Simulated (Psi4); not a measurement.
# InH2ClO (SMILES [OH][InH][Cl]): BP86/def2-SVP (core potential, sweep point 2)

Aim: the vertical singlet–triplet gap of InH2ClO at BP86/def2-SVP (core potential, sweep point 2), from 2 runs. The job is set up through a Python script.

Program for the calculation: Psi4 1.11.

## (1) The molecule

The species is InH2ClO (5 atoms), meant as a singlet with charge 0. As SMILES, `[OH][InH][Cl]`. The shape is that of a PBE0-D4/def2-TZVP optimisation. This is one conformer, not always the lowest.

Bond lengths: O1–In2 1.968 Å, In2–Cl3 2.333 Å, O1–H4 0.961 Å, In2–H5 1.688 Å. Angles: O1–In2–Cl3 109.8°, O1–In2–H5 126.8°, Cl3–In2–H5 123.4°, In2–O1–H4 111.6°.

## (2) The energy at BP86/def2-SVP (core potential, sweep point 2)

Input file job.py:

```python
import psi4

psi4.set_memory('1600 MB')
psi4.set_num_threads(1)
psi4.set_output_file('psi4.out', False)

molecule = psi4.geometry("""
0 1
O     -2.62690829     0.24906590    -1.09037197
In     0.84943189     0.75929196     0.12698960
Cl     2.43377828    -3.01845954     1.75820119
H     -3.17795242    -1.46415980    -0.84470758
H      2.52146157     3.47426148     0.05007774
units bohr
symmetry c1
""")

psi4.set_options({
    'puream': True,
    'scf_type': 'pk',
    'dft_radial_points': 99,
    'dft_spherical_points': 590,
})

e_tot, wfn = psi4.energy("bp86/def2-SVP", molecule=molecule, return_wfn=True)
print(f'bp86/def2-SVP energy: {e_tot:.10f} Eh')
```

Started as:

```bash
$ python job.py
```

psi4.out (excerpt; [...] marks lines left out):

```text
[...]
    !!!  WARNING: ECP capability is in beta. Please check occupations closely.  !!!
[...]
  Running in c1 symmetry.
[...]
  Nuclear repulsion =  168.631608986548400
[...]
  Multiplicity = 1
[...]
  Nalpha       = 24
  Nbeta        = 24
[...]
    Number of basis functions: 68
[...]
   @RKS iter   1:  -726.46576773996526   -7.94166e-01   1.24512e-02 ADIIS/DIIS
[...]
   @RKS iter  10:  -726.76131301550095   -5.17779e-08   8.95960e-07 DIIS
[...]
    Orbital Energies [Eh]
    ---------------------
    Doubly Occupied:
       1A   -100.676801     2A    -18.775449     3A     -9.160273
       4A     -6.987843     5A     -6.981900     6A     -6.981016
       7A     -4.513767     8A     -2.959724     9A     -2.952610
      10A     -2.949763    11A     -0.877712    12A     -0.748949
      13A     -0.723660    14A     -0.720656    15A     -0.718461
      16A     -0.713695    17A     -0.684325    18A     -0.435360
      19A     -0.370669    20A     -0.312571    21A     -0.281926
      22A     -0.277811    23A     -0.260026    24A     -0.256453
[...]
  @RKS Final Energy:  -726.76131301550095
   => Energetics <=
    Nuclear Repulsion Energy =            168.6316089865484003
    One-Electron Energy =               -1411.6082429510483962
    Two-Electron Energy =                 570.7048990037392286
    DFT Exchange-Correlation Energy =     -54.4895780547401500
    Empirical Dispersion Energy =           0.0000000000000000
    VV10 Nonlocal Energy =                  0.0000000000000000
    Total Energy =                       -726.7613130155009458
[...]
 Multipole Moments:
 ------------------------------------------------------------------------------------
     Multipole            Electronic (a.u.)      Nuclear  (a.u.)        Total (a.u.)
 ------------------------------------------------------------------------------------
 L = 1.  Multiply by 2.5417464519 to convert [e a0] to [Debye]
 Dipole X            :          2.5114135           -2.4960263            0.0153872
 Dipole Y            :         28.2537252          -27.8502221            0.4035031
 Dipole Z            :         -6.6057335            6.5035037           -0.1022298
 Magnitude           :                                                    0.4165363
[...]
```

On the terminal:

```text
bp86/def2-SVP energy: -726.7613130155 Eh
```

It took 13 s on 1 thread of AMD EPYC 7R43 (Zen 3), shared host; peak memory 0.67 GiB.

## (3) The triplet

Input file run.py:

```python
import psi4

psi4.set_memory(1600000000)
psi4.set_num_threads(1)
psi4.set_output_file('psi4.out', False)

molecule = psi4.geometry("""
0 3
O     -2.62690829     0.24906590    -1.09037197
In     0.84943189     0.75929196     0.12698960
Cl     2.43377828    -3.01845954     1.75820119
H     -3.17795242    -1.46415980    -0.84470758
H      2.52146157     3.47426148     0.05007774
units bohr
symmetry c1
""")

options = {'basis': 'def2-SVP', 'reference': 'uks', 'puream': True, 'scf_type': 'pk', 'dft_radial_points': 99, 'dft_spherical_points': 590, 'maxiter': 150}
psi4.set_options(options)

e, wfn = psi4.energy('bp86', return_wfn=True)
print('E =', round(e, 9))
for k, v in sorted(psi4.core.scalar_variables().items()):
    print(f'{k:45s} {v:18.10f}')
```

Started as:

```bash
$ python run.py
```

psi4.out (excerpt; [...] marks lines left out):

```text
[...]
    !!!  WARNING: ECP capability is in beta. Please check occupations closely.  !!!
[...]
  Running in c1 symmetry.
[...]
  Nuclear repulsion =  168.631608986548400
[...]
  Multiplicity = 3
[...]
  Nalpha       = 25
  Nbeta        = 23
[...]
    Number of basis functions: 68
[...]
   @UKS iter   1:  -726.13011993090231   -4.58518e-01   1.37022e-02 DIIS/ADIIS
[...]
   @UKS iter  27:  -726.58027505410598   -1.10133e-08   7.19109e-08 DIIS
[...]
   @S^2 Observed:                2.003314584E+00
[...]
    Orbital Energies [Eh]
    ---------------------
    Alpha Occupied:
       1A   -100.709596     2A    -18.818799     3A     -9.194160
       4A     -7.022693     5A     -7.017595     6A     -7.013657
       7A     -4.491573     8A     -2.933646     9A     -2.931900
      10A     -2.930470    11A     -0.921721    12A     -0.765082
      13A     -0.706924    14A     -0.699171    15A     -0.698261
      16A     -0.697379    17A     -0.686319    18A     -0.458249
      19A     -0.391442    20A     -0.341727    21A     -0.318522
      22A     -0.309216    23A     -0.306243    24A     -0.292212
      25A     -0.095120
    Alpha Virtual:
[...]
  @UKS Final Energy:  -726.58027505410598
   => Energetics <=
    Nuclear Repulsion Energy =            168.6316089865484003
    One-Electron Energy =               -1411.0402620453442069
    Two-Electron Energy =                 570.2918729086238727
    DFT Exchange-Correlation Energy =     -54.4634949039340555
    Empirical Dispersion Energy =           0.0000000000000000
    VV10 Nonlocal Energy =                  0.0000000000000000
    Total Energy =                       -726.5802750541059822
[...]
 Multipole Moments:
 ------------------------------------------------------------------------------------
     Multipole            Electronic (a.u.)      Nuclear  (a.u.)        Total (a.u.)
 ------------------------------------------------------------------------------------
 L = 1.  Multiply by 2.5417464519 to convert [e a0] to [Debye]
 Dipole X            :          2.3845037           -2.4960263           -0.1115226
 Dipole Y            :         27.6900572          -27.8502221           -0.1601649
 Dipole Z            :         -6.6902219            6.5035037           -0.1867182
 Magnitude           :                                                    0.2700996
[...]
```

Standard output:

```text
E = -726.580275054
CURRENT ENERGY                                   -726.5802750541
CURRENT REFERENCE ENERGY                         -726.5802750541
DD SOLVATION ENERGY                                 0.0000000000
DFT FUNCTIONAL TOTAL ENERGY                      -726.5802750541
DFT TOTAL ENERGY                                 -726.5802750541
DFT VV10 ENERGY                                     0.0000000000
DFT XC ENERGY                                     -54.4634949039
GRID ELECTRONS ALPHA                               25.0000007542
GRID ELECTRONS BETA                                23.0000006199
GRID ELECTRONS TOTAL                               48.0000013741
NUCLEAR REPULSION ENERGY                          168.6316089865
ONE-ELECTRON ENERGY                             -1411.0402620453
PCM POLARIZATION ENERGY                             0.0000000000
PE ENERGY                                           0.0000000000
SCF ITERATION ENERGY                             -726.5802750541
SCF ITERATIONS                                     27.0000000000
SCF TOTAL ENERGY                                 -726.5802750541
TWO-ELECTRON ENERGY                               570.2918729086
XC GRID RADIAL POINTS                              99.0000000000
XC GRID SPHERICAL POINTS                          590.0000000000
XC GRID TOTAL POINTS                           278503.0000000000
```

Wall time 31 s (1 thread of AMD EPYC 7R43 (Zen 3), shared host); peak memory 0.67 GiB.

## (4) What came out

At BP86/def2-SVP (core potential, sweep point 2):

| quantity | value |
| --- | --- |
| singlet: total energy | -726.76131 Eh |
| singlet: dipole moment | 1.06 D |
| singlet: HOMO energy | -6.98 eV |
| singlet: LUMO energy | -2.16 eV |
| singlet: HOMO–LUMO gap | 4.82 eV |
| triplet: total energy | -726.58028 Eh |
| triplet: dipole moment | 0.69 D |
| triplet: HOMO energy (highest over α and β) | -2.59 eV |
| triplet: ⟨S²⟩ | 2.003 |
| vertical energy of the triplet above the singlet | 4.926 eV |

**Reading.** At this shape the triplet lies 4.93 eV (475 kJ/mol) above the singlet.
